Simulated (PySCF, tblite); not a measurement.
# C3H10SeSi3: geometry, infrared bands and NMR shifts

Aim: predict the infrared bands and NMR shifts of C3H10SeSi3 (`C#C[Si@@H]([SeH])[SiH2]C[SiH3]`).

Programs: tblite 0.8.0 and PySCF 2.14.0, with density-fitted response routines of our own. Each step states its level of theory. These are calculated values for one molecule in the gas phase, unless marked as measured. Atoms count from 0, in the outputs and in this text.

### 1 The starting structure

17 atoms, charge 0, multiplicity 1; geometry from: force field or distance geometry start.

Bonds of the start (Å): C0–C1 1.19, C1–Si2 1.85, Si2–Se3 2.24, Si2–Si4 2.19, Si4–C5 1.84, C5–Si6 1.89, C0–H7 1.06, Si2–H8 1.48, Se3–H9 1.53, Si4–H10 1.47, Si4–H11 1.50, C5–H12 1.10, C5–H13 1.13, Si6–H14 1.46, Si6–H15 1.46, Si6–H16 1.48.

### 2 Relaxing the molecule with GFN2-xTB

The job: settings as JSON, then the geometry in Å.

```
{"job": {"kind": "relax", "xc": "GFN2-xTB", "basis": "xTB"}, "charge": 0, "multiplicity": 1}
C     -3.058400     0.010900    -2.623300
C     -2.391900     0.202100    -1.653700
Si    -1.316300     0.473200    -0.168900
Se    -2.529300     0.444200     1.717900
Si     0.304300    -1.000000    -0.280300
C      1.702400    -0.727300     0.877800
Si     2.278200     1.062800     0.735700
H     -3.670900    -0.156600    -3.477600
H     -0.742300     1.829000    -0.309500
H     -2.563700    -0.888600     2.463600
H     -0.213800    -2.368300    -0.128000
H      0.845300    -0.933000    -1.673100
H      1.526900    -1.028500     1.925200
H      2.568100    -1.331300     0.464900
H      1.122900     1.899800     1.064900
H      2.728200     1.282900    -0.631200
H      3.403300     1.240900     1.685700
```

Run with:

```sh
OMP_NUM_THREADS=1 python probes_run.py task.json out
```

This one command runs all jobs of the session in turn.

**Question.** This job is followed by: GFN2-xTB harmonic vibrations, gas phase; GIAO PBE0/pcSseg-1 NMR shielding, non-relativistic, gas phase. What will the session give for the following? strongest single infrared mode (GFN2-xTB); zero-point energy (GFN2-xTB); ¹³C shifts against TMS (PBE0/pcSseg-1); ¹H shifts against TMS (PBE0/pcSseg-1, means over atoms taken as alike); ²⁹Si shifts against TMS (PBE0/pcSseg-1); ⁷⁷Se shifts against Me2Se (PBE0/pcSseg-1); surface potential, least and greatest.

As calculated:

| quantity | value |
| --- | --- |
| strongest single infrared mode (GFN2-xTB) | 2249 cm⁻¹, 486 km/mol |
| zero-point energy (GFN2-xTB) | 63.5 kcal/mol |
| ¹³C shifts against TMS (PBE0/pcSseg-1) | 107.6, 88.4, -15.8 ppm |
| ¹H shifts against TMS (PBE0/pcSseg-1, means over atoms taken as alike) | 5.32, 4.27, 4.12, 3.94, 2.28, 0.18, 0.04, -0.02 ppm |
| ²⁹Si shifts against TMS (PBE0/pcSseg-1) | -55.2, -68.8, -73.5 ppm |
| ⁷⁷Se shifts against Me2Se (PBE0/pcSseg-1) | -421 ppm |
| surface potential, least and greatest | -0.95 V and 1.47 V |

In words: Over 126 steps the energy fell by 0.676 eV; of the close pairs, Si2–Si4 changed most, 2.193 to 2.330 Å. The lowest mode is slightly imaginary (2i cm⁻¹), a soft motion within the noise of the Hessian, so the minimum is not strictly shown. Unscaled tight-binding wavenumbers are off by several per cent, some by more. Its intensities can rank the bands wrongly. At PBE0/pcSseg-1: Shielding is most anisotropic at Se3 (span 551 ppm, paramagnetic term -822 ppm). By nearest atom (PBE0/pcSseg-1), the HOMO sits on Se3 75 %; H9 10 % and the LUMO on Si2 25 %; Se3 18 %. Spin-orbit coupling is left out, which matters for shieldings and couplings at and beside the heavy atoms.

Wall times with 17 atoms in the input: PBE0/pcSseg-1 NMR shielding in PySCF, 1.7 min, on one thread of Arm Neoverse N1. The hosts were shared with other jobs, which can slow a run.
